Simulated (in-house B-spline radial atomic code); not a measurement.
# Lr⁷⁺: excited configurations

Aim: the energies of several excited configurations of Lr⁷⁺ above a reference configuration, each from its own self-consistent run.

Program: in-house B-spline radial atomic code version 1. Level of theory: scalar-relativistic (spin-free one-electron X2C) OLYP, spin-polarised, spherical fractional occupations, Fermi nucleus, basis-set limit. These are calculated values, not measurements, unless marked.

### Step 1. The atom as given

```
element       : lawrencium (Z = 103)
charge        : +7
electrons     : 96
configuration : [Rn] 5f10
Hamiltonian   : scalar-relativistic (X2C)
nucleus       : Fermi, rms radius 5.947 fm
```

Outer shells as boxes (Hund's rule):

[Rn] 5f10
```
[Rn] core
5f [↑↓][↑↓][↑↓][↑ ][↑ ][↑ ][↑ ]
```

Where spins are not typed, each open shell is filled with up spins first.

Input settings:

```ini
Z = 103
electrons = 96.0
configuration = [Rn] 5f10
hamiltonian = x2c
method = optx,lyp
spin_polarised = True
nucleus = fermi
rms_radius = 5.946506266393366
mass_number = 266
atomic_mass = 266.119874
speed_of_light = 137.035999084
```

From the earlier run of the reference: total energy -37554.858445 hartree. Levels, eight at most:

| orbital | occupation | energy (eV) | <r> (bohr) |
| --- | --- | --- | --- |
| 5d up | 5 | -267.58 | 0.6934 |
| 5d down | 5 | -264.38 | 0.6929 |
| 6s up | 1 | -169.58 | 1.110 |
| 6s down | 1 | -167.13 | 1.116 |
| 6p up | 3 | -122.65 | 1.321 |
| 6p down | 3 | -120.97 | 1.331 |
| 5f up | 7 | -116.73 | 0.8786 |
| 5f down | 3 | -113.65 | 0.8840 |

### Step 2. Configuration [Rn] 5f9 6f1

Settings: those of step 1 with these lines changed.

```diff
@@ -2,3 +2,3 @@
 electrons = 96.0
-configuration = [Rn] 5f10
+configuration = [Rn] 5f9 6f1
 hamiltonian = x2c
```

Results of the run (chosen fields of its result record, rounded):

```text
{
  "status": "converged",
  "iterations": 10,
  "energy [hartree]": {"total": -37552.222123, "kinetic": 49505.9579778, "nuclear": -99853.9146302, "coulomb": 13408.5509833, "xc": -612.816453901},
  "orbitals [hartree, bohr; first row names the columns]": [
    ["name", "occ", "eps", "<r>"],
    ["1s up", 1.0, -5623.3936, 0.010415],
    ["1s down", 1.0, -5623.3937, 0.010415],
    ["2s up", 1.0, -1103.6664, 0.046742],
    ["2s down", 1.0, -1103.6642, 0.046742],
    ["2p up", 3.0, -886.21719, 0.04528],
    ["2p down", 3.0, -886.21501, 0.04528],
    ["3s up", 1.0, -291.91837, 0.12329],
    ["3s down", 1.0, -291.87776, 0.12328],
    ["3p up", 3.0, -232.80673, 0.12956],
    ["3p down", 3.0, -232.76344, 0.12956],
    ["3d up", 5.0, -185.83189, 0.11999],
    ["3d down", 5.0, -185.7965, 0.11998],
    ["4s up", 1.0, -82.413439, 0.26552],
    ["4s down", 1.0, -82.386315, 0.26553],
    ["4p up", 3.0, -63.059834, 0.28954],
    ["4p down", 3.0, -63.035756, 0.28952],
    ["4d up", 5.0, -45.399291, 0.30102],
    ["4d down", 5.0, -45.372059, 0.30095],
    ["5s up", 1.0, -22.768242, 0.5346],
    ["5s down", 1.0, -22.65128, 0.53374],
    ["5p up", 3.0, -16.42061, 0.60342],
    ["5p down", 3.0, -16.280498, 0.60245],
    ["4f up", 7.0, -28.583963, 0.28955],
    ["4f down", 7.0, -28.543146, 0.28947],
    ["5d up", 5.0, -10.264132, 0.69062],
    ["5d down", 5.0, -10.109797, 0.69007],
    ["6s up", 1.0, -6.5463667, 1.0974],
    ["6s down", 1.0, -6.4278387, 1.1038],
    ["6p up", 3.0, -4.7681136, 1.2976],
    ["6p down", 3.0, -4.680591, 1.3079],
    ["5f up", 7.0, -4.6740816, 0.86242],
    ["5f down", 2.0, -4.5241028, 0.86772],
    ["6f up", 1.0, -1.7614583, 2.4271]
  ],
  "sum_r [bohr^k]": {"-1": 1037.34, "1": 43.74746, "2": 40.36876},
  "energy_minus_base [hartree]": 2.63632208
}
```

It took 0.13 s on 1 thread, shared host.

energy_minus_base is the energy less that of the reference run.

### Step 3. Configuration [Xe] 4f14 5d9 5f11 6s2 6p6

Settings: those of step 2 with these lines changed.

```diff
@@ -2,3 +2,3 @@
 electrons = 96.0
-configuration = [Rn] 5f9 6f1
+configuration = [Xe] 4f14 5d9 5f11 6s2 6p6
 hamiltonian = x2c
```

From the record:

```text
{
  "status": "converged",
  "iterations": 10,
  "energy [hartree]": {"total": -37549.3104532, "kinetic": 49501.7172644, "nuclear": -99876.7862441, "coulomb": 13439.0521823, "xc": -613.293655806},
  "orbitals [hartree, bohr; first row names the columns]": [
    ["name", "occ", "eps", "<r>"],
    ["1s up", 1.0, -5623.17, 0.010415],
    ["1s down", 1.0, -5623.1697, 0.010415],
    ["2s up", 1.0, -1103.4187, 0.046741],
    ["2s down", 1.0, -1103.4059, 0.04674],
    ["2p up", 3.0, -885.97097, 0.045278],
    ["2p down", 3.0, -885.95933, 0.045278],
    ["3s up", 1.0, -291.5828, 0.12328],
    ["3s down", 1.0, -291.55324, 0.12328],
    ["3p up", 3.0, -232.4697, 0.12956],
    ["3p down", 3.0, -232.43825, 0.12955],
    ["3d up", 5.0, -185.50325, 0.11997],
    ["3d down", 5.0, -185.47318, 0.11997],
    ["4s up", 1.0, -82.07978, 0.26552],
    ["4s down", 1.0, -82.053477, 0.26553],
    ["4p up", 3.0, -62.727108, 0.28953],
    ["4p down", 3.0, -62.703278, 0.28951],
    ["4d up", 5.0, -45.066742, 0.301],
    ["4d down", 5.0, -45.039393, 0.30093],
    ["5s up", 1.0, -22.416747, 0.53446],
    ["5s down", 1.0, -22.310741, 0.53383],
    ["5p up", 3.0, -16.065748, 0.6034],
    ["5p down", 3.0, -15.943119, 0.60288],
    ["4f up", 7.0, -28.241423, 0.28956],
    ["4f down", 7.0, -28.20594, 0.28946],
    ["5d up", 5.0, -9.9110324, 0.69145],
    ["5d down", 4.0, -9.7821456, 0.69167],
    ["5f up", 7.0, -4.3408122, 0.87218],
    ["5f down", 4.0, -4.2256239, 0.87922],
    ["6s up", 1.0, -6.2536264, 1.107],
    ["6s down", 1.0, -6.174571, 1.1133],
    ["6p up", 3.0, -4.519191, 1.3176],
    ["6p down", 3.0, -4.467915, 1.3271]
  ],
  "sum_r [bohr^k]": {"-1": 1037.562, "1": 42.62828, "2": 35.67082},
  "energy_minus_base [hartree]": 5.54799182
}
```

Wall time 0.14 s (1 thread, shared host).

### Step 4. [Rn] 5f9 6d1

Settings: those of step 3 with these lines changed.

```diff
@@ -2,3 +2,3 @@
 electrons = 96.0
-configuration = [Xe] 4f14 5d9 5f11 6s2 6p6
+configuration = [Rn] 5f9 6d1
 hamiltonian = x2c
```

From the record:

```text
{
  "status": "converged",
  "iterations": 10,
  "energy [hartree]": {"total": -37553.5131083, "kinetic": 49507.1805057, "nuclear": -99870.3733248, "coulomb": 13422.7737432, "xc": -613.094032453},
  "orbitals [hartree, bohr; first row names the columns]": [
    ["name", "occ", "eps", "<r>"],
    ["1s up", 1.0, -5623.2324, 0.010415],
    ["1s down", 1.0, -5623.2325, 0.010415],
    ["2s up", 1.0, -1103.5064, 0.046742],
    ["2s down", 1.0, -1103.5024, 0.046742],
    ["2p up", 3.0, -886.05689, 0.04528],
    ["2p down", 3.0, -886.05314, 0.04528],
    ["3s up", 1.0, -291.76638, 0.12329],
    ["3s down", 1.0, -291.72613, 0.12328],
    ["3p up", 3.0, -232.65492, 0.12956],
    ["3p down", 3.0, -232.61201, 0.12956],
    ["3d up", 5.0, -185.67961, 0.11999],
    ["3d down", 5.0, -185.64384, 0.11998],
    ["4s up", 1.0, -82.263773, 0.26552],
    ["4s down", 1.0, -82.235921, 0.26553],
    ["4p up", 3.0, -62.910309, 0.28955],
    ["4p down", 3.0, -62.885504, 0.28953],
    ["4d up", 5.0, -45.249894, 0.30103],
    ["4d down", 5.0, -45.221761, 0.30096],
    ["5s up", 1.0, -22.62161, 0.5346],
    ["5s down", 1.0, -22.503782, 0.53376],
    ["5p up", 3.0, -16.273884, 0.60342],
    ["5p down", 3.0, -16.133571, 0.60247],
    ["4f up", 7.0, -28.435065, 0.28956],
    ["4f down", 7.0, -28.393747, 0.28947],
    ["5d up", 5.0, -10.117728, 0.69082],
    ["5d down", 5.0, -9.9631382, 0.69013],
    ["6s up", 1.0, -6.4171861, 1.1012],
    ["6s down", 1.0, -6.2861923, 1.106],
    ["6p up", 3.0, -4.6567272, 1.3052],
    ["6p down", 3.0, -4.5496315, 1.3148],
    ["5f up", 7.0, -4.5337863, 0.86561],
    ["5f down", 2.0, -4.3797106, 0.86944],
    ["6d up", 1.0, -2.9827927, 1.6657]
  ],
  "sum_r [bohr^k]": {"-1": 1037.5, "1": 43.06302, "2": 37.08446},
  "energy_minus_base [hartree]": 1.34533669
}
```

It took 0.14 s on 1 thread, shared host.

### Step 5. Run with [Rn] 5f9 7d1

Settings: those of step 4 with these lines changed.

```diff
@@ -2,3 +2,3 @@
 electrons = 96.0
-configuration = [Rn] 5f9 6d1
+configuration = [Rn] 5f9 7d1
 hamiltonian = x2c
```

From the record:

```text
{
  "status": "converged",
  "iterations": 11,
  "energy [hartree]": {"total": -37552.0704264, "kinetic": 49505.9287378, "nuclear": -99845.461589, "coulomb": 13400.2197873, "xc": -612.757362444},
  "orbitals [hartree, bohr; first row names the columns]": [
    ["name", "occ", "eps", "<r>"],
    ["1s up", 1.0, -5623.476, 0.010415],
    ["1s down", 1.0, -5623.476, 0.010415],
    ["2s up", 1.0, -1103.7515, 0.046742],
    ["2s down", 1.0, -1103.7486, 0.046742],
    ["2p up", 3.0, -886.30209, 0.04528],
    ["2p down", 3.0, -886.29934, 0.04528],
    ["3s up", 1.0, -292.00756, 0.12329],
    ["3s down", 1.0, -291.96752, 0.12328],
    ["3p up", 3.0, -232.89593, 0.12956],
    ["3p down", 3.0, -232.85325, 0.12956],
    ["3d up", 5.0, -185.92102, 0.11999],
    ["3d down", 5.0, -185.8859, 0.11998],
    ["4s up", 1.0, -82.502349, 0.26551],
    ["4s down", 1.0, -82.475239, 0.26553],
    ["4p up", 3.0, -63.148593, 0.28954],
    ["4p down", 3.0, -63.124493, 0.28952],
    ["4d up", 5.0, -45.488001, 0.30102],
    ["4d down", 5.0, -45.460729, 0.30095],
    ["5s up", 1.0, -22.855451, 0.53457],
    ["5s down", 1.0, -22.739338, 0.53371],
    ["5p up", 3.0, -16.507023, 0.60338],
    ["5p down", 3.0, -16.367947, 0.60239],
    ["4f up", 7.0, -28.673044, 0.28955],
    ["4f down", 7.0, -28.632486, 0.28946],
    ["5d up", 5.0, -10.349912, 0.69057],
    ["5d down", 5.0, -10.196243, 0.68995],
    ["6s up", 1.0, -6.6299769, 1.0958],
    ["6s down", 1.0, -6.5104835, 1.1035],
    ["6p up", 3.0, -4.8441019, 1.2919],
    ["6p down", 3.0, -4.7623226, 1.3071],
    ["5f up", 7.0, -4.7586593, 0.86134],
    ["5f down", 2.0, -4.6089376, 0.86724],
    ["7d up", 1.0, -1.6670959, 3.1633]
  ],
  "sum_r [bohr^k]": {"-1": 1037.258, "1": 44.45258, "2": 44.74636},
  "energy_minus_base [hartree]": 2.78801866
}
```

Run time: 0.15 s. Hardware: 1 thread, shared host.

### Step 6. Configuration 1s2 2s2 2p6 3s2 3p6 3d10 4s2 4p6 4d10 4f14 5s2 5p6 5d4,5 5f6,4 6s2 6p6 7s1,0

In configurations, two counts after a shell (as in p1,2) give the electrons with spin up and with spin down.

Settings: those of step 5 with these lines changed.

```diff
@@ -2,3 +2,3 @@
 electrons = 96.0
-configuration = [Rn] 5f9 7d1
+configuration = 1s2 2s2 2p6 3s2 3p6 3d10 4s2 4p6 4d10 4f14 5s2 5p6 5d4,5 5f6,4 6s2 6p6 7s1,0
 hamiltonian = x2c
```

From the record:

```text
{
  "status": "converged",
  "iterations": 10,
  "energy [hartree]": {"total": -37547.3847696, "kinetic": 49502.014534, "nuclear": -99837.5334522, "coulomb": 13400.5327519, "xc": -612.398603381},
  "orbitals [hartree, bohr; first row names the columns]": [
    ["name", "occ", "eps", "<r>"],
    ["1s up", 1.0, -5623.5699, 0.010415],
    ["1s down", 1.0, -5623.5683, 0.010415],
    ["2s up", 1.0, -1103.8324, 0.046741],
    ["2s down", 1.0, -1103.8422, 0.046741],
    ["2p up", 3.0, -886.3853, 0.045279],
    ["2p down", 3.0, -886.39412, 0.045279],
    ["3s up", 1.0, -292.01974, 0.12328],
    ["3s down", 1.0, -292.00918, 0.12328],
    ["3p up", 3.0, -232.9059, 0.12955],
    ["3p down", 3.0, -232.89468, 0.12955],
    ["3d up", 5.0, -185.937, 0.11997],
    ["3d down", 5.0, -185.93209, 0.11997],
    ["4s up", 1.0, -82.503043, 0.26551],
    ["4s down", 1.0, -82.50202, 0.26551],
    ["4p up", 3.0, -63.149321, 0.2895],
    ["4p down", 3.0, -63.148665, 0.2895],
    ["4d up", 5.0, -45.486429, 0.30094],
    ["4d down", 5.0, -45.4861, 0.30093],
    ["4f up", 7.0, -28.662866, 0.28943],
    ["4f down", 7.0, -28.657529, 0.28944],
    ["5s up", 1.0, -22.783449, 0.53385],
    ["5s down", 1.0, -22.773485, 0.53363],
    ["5p up", 3.0, -16.415688, 0.60239],
    ["5p down", 3.0, -16.399794, 0.60196],
    ["5d up", 4.0, -10.242646, 0.68915],
    ["5d down", 5.0, -10.218975, 0.68842],
    ["5f up", 6.0, -4.6378098, 0.86056],
    ["5f down", 4.0, -4.6058081, 0.85945],
    ["6s up", 1.0, -6.5037831, 1.0977],
    ["6s down", 1.0, -6.4667136, 1.0979],
    ["6p up", 3.0, -4.7304079, 1.3005],
    ["6p down", 3.0, -4.6957589, 1.3],
    ["7s up", 1.0, -2.6937034, 2.1843]
  ],
  "sum_r [bohr^k]": {"-1": 1037.188, "1": 43.60103, "2": 39.21589},
  "energy_minus_base [hartree]": 7.47367545
}
```

Wall time 0.14 s (1 thread, shared host).

### Step 7. 1s2 2s2 2p6 3s2 3p6 3d10 4s2 4p6 4d10 4f14 5s2 5p6 5d5,4 5f7,3 6s2 6p6 7d1,0

Input settings:

```ini
Z = 103
electrons = 96.0
configuration = 1s2 2s2 2p6 3s2 3p6 3d10 4s2 4p6 4d10 4f14 5s2 5p6 5d5,4 5f7,3 6s2 6p6 7d1,0
hamiltonian = x2c
method = optx,lyp
spin_polarised = True
nucleus = fermi
rms_radius = 5.946506266393366
mass_number = 266
atomic_mass = 266.119874
speed_of_light = 137.035999084
```

From the record:

```text
{
  "status": "converged",
  "iterations": 11,
  "energy [hartree]": {"total": -37546.4751391, "kinetic": 49499.9828989, "nuclear": -99823.250607, "coulomb": 13389.2747548, "xc": -612.482185847},
  "orbitals [hartree, bohr; first row names the columns]": [
    ["name", "occ", "eps", "<r>"],
    ["1s up", 1.0, -5623.6959, 0.010415],
    ["1s down", 1.0, -5623.6956, 0.010415],
    ["2s up", 1.0, -1103.9633, 0.046741],
    ["2s down", 1.0, -1103.9492, 0.046741],
    ["2p up", 3.0, -886.51482, 0.045279],
    ["2p down", 3.0, -886.50202, 0.045278],
    ["3s up", 1.0, -292.15115, 0.12329],
    ["3s down", 1.0, -292.11234, 0.12328],
    ["3p up", 3.0, -233.03819, 0.12956],
    ["3p down", 3.0, -232.99688, 0.12955],
    ["3d up", 5.0, -186.07073, 0.11998],
    ["3d down", 5.0, -186.03233, 0.11997],
    ["4s up", 1.0, -82.636955, 0.2655],
    ["4s down", 1.0, -82.604152, 0.26552],
    ["4p up", 3.0, -63.281917, 0.28952],
    ["4p down", 3.0, -63.25227, 0.28949],
    ["4d up", 5.0, -45.621233, 0.30097],
    ["4d down", 5.0, -45.587257, 0.30089],
    ["4f up", 7.0, -28.800466, 0.2895],
    ["4f down", 7.0, -28.755378, 0.28938],
    ["5s up", 1.0, -22.96108, 0.53411],
    ["5s down", 1.0, -22.827417, 0.53329],
    ["5p up", 3.0, -16.600114, 0.60248],
    ["5p down", 3.0, -16.444739, 0.60175],
    ["5d up", 5.0, -10.426881, 0.68869],
    ["5d down", 4.0, -10.26212, 0.68875],
    ["5f up", 7.0, -4.8103285, 0.85568],
    ["5f down", 3.0, -4.6589135, 0.86308],
    ["6s up", 1.0, -6.6518963, 1.093],
    ["6s down", 1.0, -6.5440307, 1.1008],
    ["6p up", 3.0, -4.8565891, 1.2888],
    ["6p down", 3.0, -4.785405, 1.3029],
    ["7d up", 1.0, -1.6694872, 3.1581]
  ],
  "sum_r [bohr^k]": {"-1": 1037.044, "1": 44.52348, "2": 44.83143},
  "energy_minus_base [hartree]": 8.38330591
}
```

Run time: 0.15 s. Hardware: 1 thread, shared host.

### Step 8. All configurations in order

| net move | configuration | 2|M_S|+1 | energy above the reference (eV) | largest <r> (bohr) |
| --- | --- | --- | --- | --- |
| 5f → 6d | [Rn] 5f9 6d1 | 7 | 36.608 | 1.67 |
| 5f → 6f | [Rn] 5f9 6f1 | 7 | 71.738 | 2.43 |
| 5f → 7d | [Rn] 5f9 7d1 | 7 | 75.866 | 3.16 |
| 5d → 5f | [Xe] 4f14 5d9 5f11 6s2 6p6 | 5 | 150.97 | 1.33 |
| 5d → 7s, spins typed | 1s2 2s2 2p6 3s2 3p6 3d10 4s2 4p6 4d10 4f14 5s2 5p6 5d4,5 5f6,4 6s2 6p6 7s1,0 | 3 | 203.37 | 2.18 |
| 5d → 7d, spins typed | 1s2 2s2 2p6 3s2 3p6 3d10 4s2 4p6 4d10 4f14 5s2 5p6 5d5,4 5f7,3 6s2 6p6 7d1,0 | 7 | 228.12 | 3.16 |

The lowest of them is 5f → 6d at 36.608 eV and the highest 5d → 7d, spins typed at 228.12 eV. 2 of them lie more than 60 % above minus the reference's highest level (113.65 eV), in the range where a state can decay by emitting an electron. The reference has 2|M_S|+1 = 5; 5 of the configurations differ from it in spin. These are spherical averages at the typed spins, not spectroscopic levels.
